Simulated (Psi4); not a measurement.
# CHClFNSi (SMILES FC1=N[SiH]1Cl) at M06-L/6-31G(d) (spherical functions)

Aim: the vertical ionisation energy of CHClFNSi at M06-L/6-31G* (spherical functions), from 2 runs. The job is set up through a QCSchema input.

The calculation is run with Psi4 1.11.

1 further run of the same task is left out (it didn't finish).

**1. The structure to begin with**

CHClFNSi has 6 atoms, charge 0, and is taken as a singlet. As SMILES, `FC1=N[SiH]1Cl`. Geometry: relaxed at PBE0-D4/def2-TZVP.

Bond lengths: F1–C2 1.310 Å, C2–N3 1.270 Å, C2–Si4 1.756 Å, N3–Si4 1.774 Å, Si4–Cl5 2.023 Å, Si4–H6 1.469 Å. Angles: F1–C2–N3 128.1°, F1–C2–Si4 162.2°, N3–C2–Si4 69.7°, C2–N3–Si4 68.1°, C2–Si4–N3 42.2°, C2–Si4–Cl5 123.2°, N3–Si4–Cl5 119.8°, C2–Si4–H6 125.2°, N3–Si4–H6 120.9°, Cl5–Si4–H6 109.4°.

**2. The energy at M06-L/6-31G(d) (spherical functions)**

input.json

```json
{
  "schema_name": "qcschema_input",
  "schema_version": 1,
  "molecule": {
    "schema_name": "qcschema_molecule",
    "schema_version": 2,
    "symbols": ["F", "C", "N", "Si", "Cl", "H"],
    "geometry": [0.29914365, -4.31103221, -1.20696808, 0.40931468, -1.97230716, -0.40081091, 2.34382731, -0.74020572, 0.30424591, -0.44200694, 1.12098554, 0.44370769, -0.99342902, 3.91211102, -2.10987922, -1.53748117, 1.86969503, 2.88258823],
    "molecular_charge": 0,
    "molecular_multiplicity": 1,
    "fix_symmetry": "c1",
    "fix_com": true,
    "fix_orientation": true
  },
  "driver": "energy",
  "model": {
    "method": "m06-l",
    "basis": "6-31G*"
  },
  "keywords": {
    "puream": true,
    "e_convergence": 1e-09,
    "d_convergence": 1e-08,
    "scf_type": "pk",
    "dft_radial_points": 99,
    "dft_spherical_points": 590,
    "scf_properties": ["LOWDIN_CHARGES", "MULLIKEN_CHARGES", "DIPOLE"]
  }
}
```

Run with:

```sh
psi4 --qcschema input.json -n 1 --memory 2200MB
```

stdout:

```text
[...]
  Running in c1 symmetry.
[...]
  Nuclear repulsion =  257.916144839213416
[...]
  Multiplicity = 1
[...]
  Nalpha       = 27
  Nbeta        = 27
[...]
    Number of basis functions: 80
[...]
   @RKS iter   1:  -942.68485246629325    1.47374e-01   8.61829e-03 ADIIS/DIIS
[...]
   @RKS iter  13:  -942.92088750566836   -4.77485e-12   5.63790e-09 DIIS
[...]
    Orbital Energies [Eh]
    ---------------------
    Doubly Occupied:
       1A   -101.193286     2A    -65.898887     3A    -24.564024
       4A    -14.208781     5A    -10.192957     6A     -9.428552
       7A     -7.135745     8A     -7.128852     9A     -7.128277
      10A     -5.316165    11A     -3.626894    12A     -3.625668
      13A     -3.623335    14A     -1.247663    15A     -0.929198
      16A     -0.826439    17A     -0.589737    18A     -0.532373
      19A     -0.463777    20A     -0.457800    21A     -0.423484
      22A     -0.399931    23A     -0.360090    24A     -0.340502
      25A     -0.320826    26A     -0.319120    27A     -0.236697
[...]
  @RKS Final Energy:  -942.92088750566836
   => Energetics <=
    Nuclear Repulsion Energy =            257.9161448392134162
    One-Electron Energy =               -1814.6970087487495675
    Two-Electron Energy =                 686.2741569379680868
    DFT Exchange-Correlation Energy =     -72.4141805341003959
    Empirical Dispersion Energy =           0.0000000000000000
    VV10 Nonlocal Energy =                  0.0000000000000000
    Total Energy =                       -942.9208875056683610
[...]
 Multipole Moments:
 ------------------------------------------------------------------------------------
     Multipole            Electronic (a.u.)      Nuclear  (a.u.)        Total (a.u.)
 ------------------------------------------------------------------------------------
 L = 1.  Multiply by 2.5417464519 to convert [e a0] to [Debye]
 Dipole X            :          2.3945740           -3.0588996           -0.6643255
 Dipole Y            :        -28.0570740           28.2548070            0.1977330
 Dipole Z            :         38.2755069          -37.9113077            0.3641992
 Magnitude           :                                                    0.7829865
[...]
  Mulliken Charges: (a.u.)
   Center  Symbol    Alpha    Beta     Spin     Total
       1     F     4.63499  4.63499  0.00000 -0.26998
       2     C     2.78949  2.78949  0.00000  0.42102
       3     N     3.71355  3.71355  0.00000 -0.42711
       4    SI     6.70725  6.70725  0.00000  0.58550
       5    CL     8.61919  8.61919  0.00000 -0.23838
       6     H     0.53553  0.53553  0.00000 -0.07106
   Total alpha = 27.00000, Total beta = 27.00000, Total charge = -0.00000
  Lowdin Charges: (a.u.)
   Center  Symbol    Alpha    Beta     Spin     Total
[...]
```

The result, in JSON:

```text
{
 "driver": "energy",
 "model": {
  "method": "m06-l",
  "basis": "6-31G*"
 },
 "success": true,
 "return_result": -942.9208875056684,
 "properties": {
  "calcinfo_nbasis": 80,
  "calcinfo_nmo": 80,
  "calcinfo_nalpha": 27,
  "calcinfo_nbeta": 27,
  "calcinfo_natom": 6,
  "nuclear_repulsion_energy": 257.9161448392134,
  "return_energy": -942.9208875056684,
  "scf_one_electron_energy": -1814.6970087487496,
  "scf_two_electron_energy": 686.2741569379681,
  "scf_xc_energy": -72.4141805341004,
  "scf_dipole_moment": [-0.6643255363956855, 0.19773301639306595, 0.36419920750092416],
  "scf_total_energy": -942.9208875056684,
  "scf_iterations": 13
 }
}
```

It took 40 s on 1 thread of Intel Xeon Platinum 8259CL at 2.50GHz (Skylake/Cascade Lake), shared host; peak memory 1.1 GiB.

**3. The doublet cation: energy and gradient at UM06-L/6-31G(d) (spherical functions)**

job.json

```json
{
 "schema_name": "qcschema_input",
 "schema_version": 1,
 "molecule": {
  "schema_name": "qcschema_molecule",
  "schema_version": 2,
  "symbols": ["F", "C", "N", "Si", "Cl", "H"],
  "geometry": [0.29914365, -4.31103221, -1.20696808, 0.40931468, -1.97230716, -0.40081091, 2.34382731, -0.74020572, 0.30424591, -0.44200694, 1.12098554, 0.44370769, -0.99342902, 3.91211102, -2.10987922, -1.53748117, 1.86969503, 2.88258823],
  "molecular_charge": 1,
  "molecular_multiplicity": 2,
  "fix_symmetry": "c1"
 },
 "driver": "gradient",
 "model": {
  "method": "m06-l",
  "basis": "6-31G*"
 },
 "keywords": {
  "reference": "uks",
  "puream": true,
  "e_convergence": 1e-09,
  "d_convergence": 1e-08,
  "scf_type": "pk",
  "dft_radial_points": 99,
  "dft_spherical_points": 590,
  "maxiter": 100
 }
}
```

Run with:

```sh
psi4 --qcschema job.json -n 1 --memory 2200MB
```

stdout, shortened:

```text
[...]
  Running in c1 symmetry.
[...]
  Nuclear repulsion =  257.916144839213473
[...]
  Multiplicity = 2
[...]
  Nalpha       = 27
  Nbeta        = 26
[...]
    Number of basis functions: 80
[...]
   @UKS iter   1:  -942.38309183420643    4.49135e-01   7.28102e-03 ADIIS/DIIS
[...]
   @UKS iter  17:  -942.56159440337387   -1.81899e-12   5.23101e-09 DIIS
[...]
   @S^2 Observed:                7.534933221E-01
[...]
  @UKS Final Energy:  -942.56159440337387
   => Energetics <=
    Nuclear Repulsion Energy =            257.9161448392134730
    One-Electron Energy =               -1801.3358903508087678
    Two-Electron Energy =                 672.8986180316667287
    DFT Exchange-Correlation Energy =     -72.0404669234453365
    Empirical Dispersion Energy =           0.0000000000000000
    VV10 Nonlocal Energy =                  0.0000000000000000
    Total Energy =                       -942.5615944033738742
[...]
 Multipole Moments:
 ------------------------------------------------------------------------------------
     Multipole            Electronic (a.u.)      Nuclear  (a.u.)        Total (a.u.)
 ------------------------------------------------------------------------------------
 L = 1.  Multiply by 2.5417464519 to convert [e a0] to [Debye]
 Dipole X            :          0.1465521           -0.4624778           -0.3159257
 Dipole Y            :         -1.7008614            1.4357175           -0.2651439
 Dipole Z            :         -1.8947614            2.7001277            0.8053663
 Magnitude           :                                                    0.9048344
[...]
  -Total Gradient:
     Atom            X                  Y                   Z
    ------   -----------------  -----------------  -----------------
       1        0.019777187730    -0.031749192363    -0.008089134905
       2       -0.062069504098     0.102299809734     0.026401998353
       3        0.025803877186    -0.006210863573     0.001687907664
       4        0.021591088763    -0.092280442332    -0.016343475662
       5       -0.003328485685     0.019565605988    -0.008883837396
       6       -0.001874246825     0.008758035175     0.005224603884
[...]
```

The result, in JSON:

```text
{
 "driver": "gradient",
 "model": {
  "method": "m06-l",
  "basis": "6-31G*"
 },
 "success": true,
 "return_result": [0.019777187729963182, -0.031749192363114576, -0.008089134904916917, -0.06206950409786066, 0.10229980973369214, 0.026401998352871332, 0.02580387718593191, -0.006210863573075515, 0.0016879076638285084, 0.02159108876328189, -0.09228044233165547, -0.016343475661586213, -0.0033284856850569755, 0.019565605988037693, -0.008883837396112843, -0.0018742468252064826, 0.008758035174510764, 0.0052246038843588305],
 "properties": {
  "calcinfo_nbasis": 80,
  "calcinfo_nmo": 80,
  "calcinfo_nalpha": 27,
  "calcinfo_nbeta": 26,
  "calcinfo_natom": 6,
  "nuclear_repulsion_energy": 257.9161448392135,
  "return_energy": -942.5615944033739,
  "return_gradient": [0.019777187729963182, -0.031749192363114576, -0.008089134904916917, -0.06206950409786066, 0.10229980973369214, 0.026401998352871332, 0.02580387718593191, -0.006210863573075515, 0.0016879076638285084, 0.02159108876328189, -0.09228044233165547, -0.016343475661586213, -0.0033284856850569755, 0.019565605988037693, -0.008883837396112843, -0.0018742468252064826, 0.008758035174510764, 0.0052246038843588305],
  "scf_one_electron_energy": -1801.3358903508088,
  "scf_two_electron_energy": 672.8986180316667,
  "scf_xc_energy": -72.04046692344534,
  "scf_dipole_moment": [-0.3159257369907288, -0.2651439387401111, 0.8053663160160272],
  "scf_total_energy": -942.5615944033739,
  "scf_total_gradient": [0.019777187729963182, -0.031749192363114576, -0.008089134904916917, -0.06206950409786066, 0.10229980973369214, 0.026401998352871332, 0.02580387718593191, -0.006210863573075515, 0.0016879076638285084, 0.02159108876328189, -0.09228044233165547, -0.016343475661586213, -0.0033284856850569755, 0.019565605988037693, -0.008883837396112843, -0.0018742468252064826, 0.008758035174510764, 0.0052246038843588305],
  "scf_iterations": 17
 }
}
```

Wall time 75 s (1 thread of Intel Xeon Platinum 8259CL at 2.50GHz (Skylake/Cascade Lake), shared host); peak memory 1.1 GiB.

**4. Summary of results**

Level: M06-L/6-31G* (spherical functions).

| quantity | value |
| --- | --- |
| singlet CHClFNSi: total energy | -942.92089 Eh |
| singlet CHClFNSi: dipole moment | 1.99 D |
| singlet CHClFNSi: HOMO energy | -6.44 eV |
| singlet CHClFNSi: LUMO energy | -1.34 eV |
| singlet CHClFNSi: HOMO–LUMO gap | 5.10 eV |
| doublet cation: total energy | -942.56159 Eh |
| doublet cation: HOMO energy (highest over α and β) | -14.27 eV |
| doublet cation: LUMO energy (lowest over α and β) | -13.01 eV |
| doublet cation: ⟨S²⟩ | 0.753 |
| doublet cation: largest force on an atom | 6.301 eV/Å |
| vertical ionisation energy (to the doublet cation) | 9.777 eV |

In words: Removing an electron at fixed nuclei costs 9.78 eV (225 kcal/mol). The negative HOMO energy of the first species, 6.44 eV, lies 3.34 eV below that difference.
